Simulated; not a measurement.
# P24 sheet: levels of theory, part 2 of 2

The task, for P24 sheet: compare levels of theory; the runs are relaxing the atoms and single point.

DFT PBE+D3(BJ), scalar-relativistic, plane waves, PAW, and further levels as typed in the inputs.

**3. Single point: LDA**

It takes the final geometry of step 2.

input.yaml

```yaml
crystal:
  lattice:
    - [3.3136, 0.0, 0.0]
    - [0.0, 4.420063, 0.0]
    - [0.0, 0.0, 80.4516121598]
  atoms:
    - { symbol: P, position: [0.0, 0.0811405906, 0.1301851161] }
    - { symbol: P, position: [0.0, 0.9180503349, 0.1036867394] }
    - { symbol: P, position: [0.5, 0.5819496651, 0.1036867394] }
    - { symbol: P, position: [0.5, 0.4188594094, 0.1301851161] }
    - { symbol: P, position: [0.5, 0.0810762434, 0.1936201254] }
    - { symbol: P, position: [0.5, 0.91882504, 0.1670658578] }
    - { symbol: P, position: [0.0, 0.58117496, 0.1670658578] }
    - { symbol: P, position: [0.0, 0.4189237566, 0.1936201254] }
    - { symbol: P, position: [0.0, 0.0810419705, 0.2570639957] }
    - { symbol: P, position: [0.0, 0.918943329, 0.230502679] }
    - { symbol: P, position: [0.5, 0.581056671, 0.230502679] }
    - { symbol: P, position: [0.5, 0.4189580295, 0.2570639957] }
    - { symbol: P, position: [0.5, 0.081056671, 0.320459631] }
    - { symbol: P, position: [0.5, 0.9189580295, 0.2938983143] }
    - { symbol: P, position: [0.0, 0.5810419705, 0.2938983143] }
    - { symbol: P, position: [0.0, 0.418943329, 0.320459631] }
    - { symbol: P, position: [0.0, 0.08117496, 0.3838964522] }
    - { symbol: P, position: [0.0, 0.9189237566, 0.3573421847] }
    - { symbol: P, position: [0.5, 0.5810762434, 0.3573421847] }
    - { symbol: P, position: [0.5, 0.41882504, 0.3838964522] }
    - { symbol: P, position: [0.5, 0.0819496651, 0.4472755706] }
    - { symbol: P, position: [0.5, 0.9188594094, 0.420777194] }
    - { symbol: P, position: [0.0, 0.5811405906, 0.420777194] }
    - { symbol: P, position: [0.0, 0.4180503349, 0.4472755706] }
  periodic: [true, true, false]
scf:
  occupations: { method: gaussian, width: 0.01 }
  n_extra_bands: 6
output:
  eigenvalues: true
  eigenstates: { kpoints: [[0.0, 0.0, 0.0]], top_band: c7, e_range: [-3.5, 4] }
kpoints:
  mp_grid: { grid: [12, 9, 1] }
hamiltonian:
  xc: lda
```

Launch:

```bash
dft run input.yaml --threads 8 --pin off --max-ram 24576MiB --backend cpu --events-out ev --progress --plain --runs-dir out
```

What it wrote, cut to the lines that bear on the results:

```text
[...]
NSCF: frozen V_eff on 1 k-points
SCF converged after 10 iterations
Free energy (F): -17422.383433 eV
[...]
E sigma→0 (E₀):  -17422.383433 eV
Fermi energy:    -4.652070 eV
[...]
--- Band table (eV; the first three rows and the last of 35) ---
[...]
```

Run time: 18 s. Hardware: 8 threads of Intel Xeon 6975P-C (Granite Rapids), shared host; peak memory 5.2 GiB.

**4. Single point: PBE**

It takes the final geometry of step 2.

input.yaml: that of step 3 with these lines changed.

```diff
@@ -40,2 +40,2 @@
 hamiltonian:
-  xc: lda
+  xc: pbe
```

Launch:

```bash
dft run input.yaml --threads 8 --pin off --max-ram 24576MiB --backend cpu --events-out ev --progress --plain --runs-dir out
```

What it wrote, cut to the lines that bear on the results:

```text
Warning: RAYON_NUM_THREADS=8 ignored (pool sized by the plan → 8); use --threads N
scf.n_extra_bands = 6 over 60 filled bands (N_el = 120.0): the run solves 66 bands
[...]
Pseudopotentials: kind: paw
Pseudopotential: P, paw, valence charge 5, recommended cutoff 420 eV (normal), P.paw
Functional definition: PBE
[...]
Crystal: 24 atoms, lattice volume = 1178.320 Å³
Basis set: ecut = 420 eV, 23197 PW (Γ)
Bands: 66, of which v1, the nominal top of the filled ones, is band 60 counted from 1 (59 counted from 0)
Symmetry: 8 space group operations
Space group: Pbcm (ITA 57), of the structure as read, at distance tolerance 1.1e-4 Å
k-points: 35 of 108
[...]
SCF iter   1: F=—  HF=-18135.807219 eV  |F-HF|=—  |Δ(HF+E_count)|=         —  Δρ=1.34e-3  dr2=1.88e-1  ethr=1.77e-3  ⟨swp⟩=15.2  Hψ=18522  notcnv=0
[...]
SCF iter  10: F=-18135.794174 eV  HF=-18135.794174 eV  |F-HF|=2.72e-8  |Δ(HF+E_count)|=   1.86e-8  Δρ=1.00e-6  dr2=4.66e-8  ethr=8.33e-11  ⟨swp⟩=14.7  Hψ=9153  notcnv=0
[...]
NSCF: frozen V_eff on 1 k-points
SCF converged after 10 iterations
Free energy (F): -18135.794174 eV
[...]
E sigma→0 (E₀):  -18135.794085 eV
Entropy (-TS):   -0.000179 eV (-0.007 meV/atom)
Fermi energy:    -4.437619 eV
[...]
--- Band table (eV; the first three rows and the last of 35) ---
[...]
```

Wall time 17 s (8 threads of Intel Xeon 6975P-C (Granite Rapids), shared host); peak memory 5.3 GiB.

**5. Single point: r2SCAN**

It takes the final geometry of step 2.

input.yaml: that of step 4 with these lines changed.

```diff
@@ -37,2 +37,6 @@
   eigenstates: { kpoints: [[0.0, 0.0, 0.0]], top_band: c7, e_range: [-3.5, 4] }
+  write_density: true
+  write_potential: true
+  elf: true
+  volumetric_format: npy
 kpoints:
@@ -40,2 +44,2 @@
 hamiltonian:
-  xc: pbe
+  xc: r2scan
```

Launch:

```bash
dft run input.yaml --threads 8 --pin off --max-ram 24576MiB --backend cpu --events-out ev --progress --plain --runs-dir out
```

What it wrote, cut to the lines that bear on the results:

```text
Warning: RAYON_NUM_THREADS=8 ignored (pool sized by the plan → 8); use --threads N
scf.n_extra_bands = 6 over 60 filled bands (N_el = 120.0): the run solves 66 bands
[...]
Pseudopotentials: kind: paw
Pseudopotential: P, paw, valence charge 5, recommended cutoff 500 eV (meta_gga), P.paw
Functional definition: r2SCAN
[...]
Crystal: 24 atoms, lattice volume = 1178.320 Å³
Basis set: ecut = 500 eV, 29561 PW (Γ), exchange–correlation on 100×144×2400 points (64 copies of the dense FFT grid, shifted against one another)
Bands: 66, of which v1, the nominal top of the filled ones, is band 60 counted from 1 (59 counted from 0)
Symmetry: 8 space group operations
Space group: Pbcm (ITA 57), of the structure as read, at distance tolerance 1.1e-4 Å
k-points: 35 of 108
[...]
SCF iter   1: F=—  HF=-18219.175266 eV  |F-HF|=—  |Δ(HF+E_count)|=         —  Δρ=2.85e-3  dr2=2.51e-1  dr2_τ=1.87e-1  ethr=1.77e-3  ⟨swp⟩=15.1  Hψ=18341  notcnv=0
[...]
SCF iter  10: F=-18219.365672 eV  HF=-18219.365672 eV  |F-HF|=1.54e-9  |Δ(HF+E_count)|=   5.87e-8  Δρ=8.30e-7  dr2=1.25e-8  dr2_τ=3.09e-10  ethr=8.33e-11  ⟨swp⟩=15.3  Hψ=9235  notcnv=0
[...]
NSCF: frozen V_eff on 1 k-points
WARN: The output density's exchange-correlation potential varies sharply where the density is thin. Do not read a vacuum level from v_tot or v_xc, or from such a field of the output density. On a cell that repeats whose density bears no net charge and no dipole along the vacuum's axis use [...]
SCF converged after 10 iterations
Free energy (F): -18219.365672 eV
[...]
E sigma→0 (E₀):  -18219.365593 eV
Entropy (-TS):   -0.000157 eV (-0.007 meV/atom)
Fermi energy:    -4.426527 eV
[...]
--- Band table (eV; the first three rows and the last of 35) ---
[...]
```

Wall time 43 s (8 threads of Intel Xeon 6975P-C (Granite Rapids), shared host); peak memory 9.3 GiB.

Density in a lattice plane of the grid's cell (edges 4.42 and 80.45 Å, at 0.000 of the third edge), which holds P.

Values in e/Å³, 12 rows by 6 columns:
```
0.00 0.00 0.00 0.00 0.00 0.00
0.00 0.00 0.00 0.00 0.00 0.00
0.00 0.00 0.00 0.00 0.00 0.00
0.00 0.00 0.00 0.00 0.00 0.00
0.00 0.00 0.00 0.00 0.00 0.00
0.00 0.00 0.00 0.00 0.00 0.00
0.08 0.05 0.30 0.65 0.46 0.29
0.05 0.09 0.28 0.36 0.11 0.04
0.79 0.58 0.25 0.08 0.06 0.28
0.09 0.06 0.33 0.38 0.32 0.35
0.05 0.02 0.01 0.01 0.02 0.04
0.00 0.00 0.00 0.00 0.00 0.00
```
Columns run along the first of these edges and rows up along the second, over one cell in 6 and 12 even steps from the bottom left corner. Atoms in the plane (fractional): P at (0.08, 0.13), P at (0.92, 0.10), P at (0.58, 0.17), P at (0.42, 0.19), P at (0.08, 0.26), P at (0.92, 0.23), P at (0.58, 0.29), P at (0.42, 0.32), P at (0.08, 0.38), P at (0.92, 0.36), P at (0.58, 0.42), P at (0.42, 0.45).

ELF in the same plane.

Ten even steps from ' ' (0.00) to '@' (0.95):
```
            
            
            
            
            
            
            
            
            
            
  ==..++@@  
##==  ..  ..
@@@@    ::**
    **##--==
%%====    **
  --++@@@@  
::....**--  
##@@    ==..
            
            
```
Columns run along the first of these edges and rows up along the second, over one cell in 6 and 20 even steps from the bottom left corner. Atoms in the plane (fractional): P at (0.08, 0.13), P at (0.92, 0.10), P at (0.58, 0.17), P at (0.42, 0.19), P at (0.08, 0.26), P at (0.92, 0.23), P at (0.58, 0.29), P at (0.42, 0.32), P at (0.08, 0.38), P at (0.92, 0.36), P at (0.58, 0.42), P at (0.42, 0.45).

Both are smooth fields of the valence electrons: close to the nuclei they are not physical.

Maxima of ELF outside the ion cores: 0.98 beside P, off the lines to its neighbours, 0.9 Å from P; 0.89 on the P–P line, 1.1 Å from P.

**6. Single point: HSE06, mesh 8×6×1**

It takes the final geometry of step 2.

input.yaml: that of step 5 with these lines changed.

```diff
@@ -37,9 +37,5 @@
   eigenstates: { kpoints: [[0.0, 0.0, 0.0]], top_band: c7, e_range: [-3.5, 4] }
-  write_density: true
-  write_potential: true
-  elf: true
-  volumetric_format: npy
 kpoints:
-  mp_grid: { grid: [12, 9, 1] }
+  mp_grid: { grid: [8, 6, 1] }
 hamiltonian:
-  xc: r2scan
+  xc: hse06
```

Launch:

```bash
dft run input.yaml --threads 8 --pin off --max-ram 24576MiB --backend cpu --events-out ev --progress --plain --runs-dir out
```

What it wrote, cut to the lines that bear on the results:

```text
Warning: RAYON_NUM_THREADS=8 ignored (pool sized by the plan → 8); use --threads N
scf.n_extra_bands = 6 over 60 filled bands (N_el = 120.0): the run solves 66 bands
[...]
Pseudopotentials: kind: paw
Pseudopotential: P, paw, valence charge 5, recommended cutoff 420 eV (normal), P.paw
Functional definition: HSE06
[...]
Crystal: 24 atoms, lattice volume = 1178.320 Å³
Basis set: ecut = 420 eV, 23197 PW (Γ)
Bands: 66, of which v1, the nominal top of the filled ones, is band 60 counted from 1 (59 counted from 0)
Symmetry: 8 space group operations
Space group: Pbcm (ITA 57), of the structure as read, at distance tolerance 1.1e-4 Å
k-points: 20 of 48
[...]
SCF iter   1: F=—  HF=-18135.734718 eV  |F-HF|=—  |Δ(HF+E_count)|=         —  Δρ=1.48e-3  dr2=2.19e-1  ethr=1.77e-3  ⟨swp⟩=11.2  Hψ=7762  notcnv=0
[...]
Frozen-core exchange: fock
[...]
SCF 2 stopped early in 9 iterations: F = -18146.472133 eV  dr2 = 2.69e-5
hybrid outer 1: dexx = +1.009e-1 eV, tail = 2.18e-4 eV
[...]
Frozen-core exchange: fock
[...]
SCF iter   6: F=-18146.472842 eV  HF=-18146.472842 eV  |F-HF|=5.34e-9  |Δ(HF+E_count)|=   1.74e-8  Δρ=5.38e-7  dr2=5.03e-8  ethr=9.54e-11  ⟨swp⟩=3.3  Hψ=3005  notcnv=0
[...]
hybrid outer 2: dexx = +5.998e-5 eV, tail = 1.19e-7 eV, Δε = 2.28e-3 eV (about 5.27e-5 eV left of the loop's levels)
NSCF: frozen V_eff on 1 k-points
hybrid SCF converged: 2 outer / 15 inner (+19 warm-up), last move |dexx| = 6.00e-5 eV, tail = 1.19e-7 eV
Stability not checked: this state was not tested for a lower state beside it, because the functional holds exact exchange (a hybrid, or Hartree-Fock), whose exchange loop this test does not read (fock_operator; see scf.lower_state_search)
Free energy (F): -18146.472843 eV
Frozen-core exchange: fock
[...]
E sigma→0 (E₀):  -18146.472843 eV
Fermi energy:    -4.331996 eV
[...]
--- Band table (eV; the first three rows and the last of 20) ---
[...]
  the weakly bound empty levels are not read free of the cell's end (exact_exchange)
```

Wall time 46 min (8 threads of Intel Xeon 6975P-C (Granite Rapids), shared host); peak memory 21 GiB.

**7. Summary of results**

What follows sums up all 2 parts.

```
step       level  k mesh  energy (eV)  gap on the mesh (eV)     time
   2  PBE+D3(BJ)  12×9×1   -18144.239                  0.00  2.2 min
   3         LDA  12×9×1   -17422.383                  0.00     18 s
   4         PBE  12×9×1   -18135.794                  0.00     17 s
   5      r2SCAN  12×9×1   -18219.366                  0.00     43 s
   6       HSE06   8×6×1   -18146.473                  0.33   46 min
```

Totals of different systems or levels have different zeros; only balanced differences at one level mean anything.

**Reading.** The rows set the runs side by side; convergence of the settings was not tested in this session.
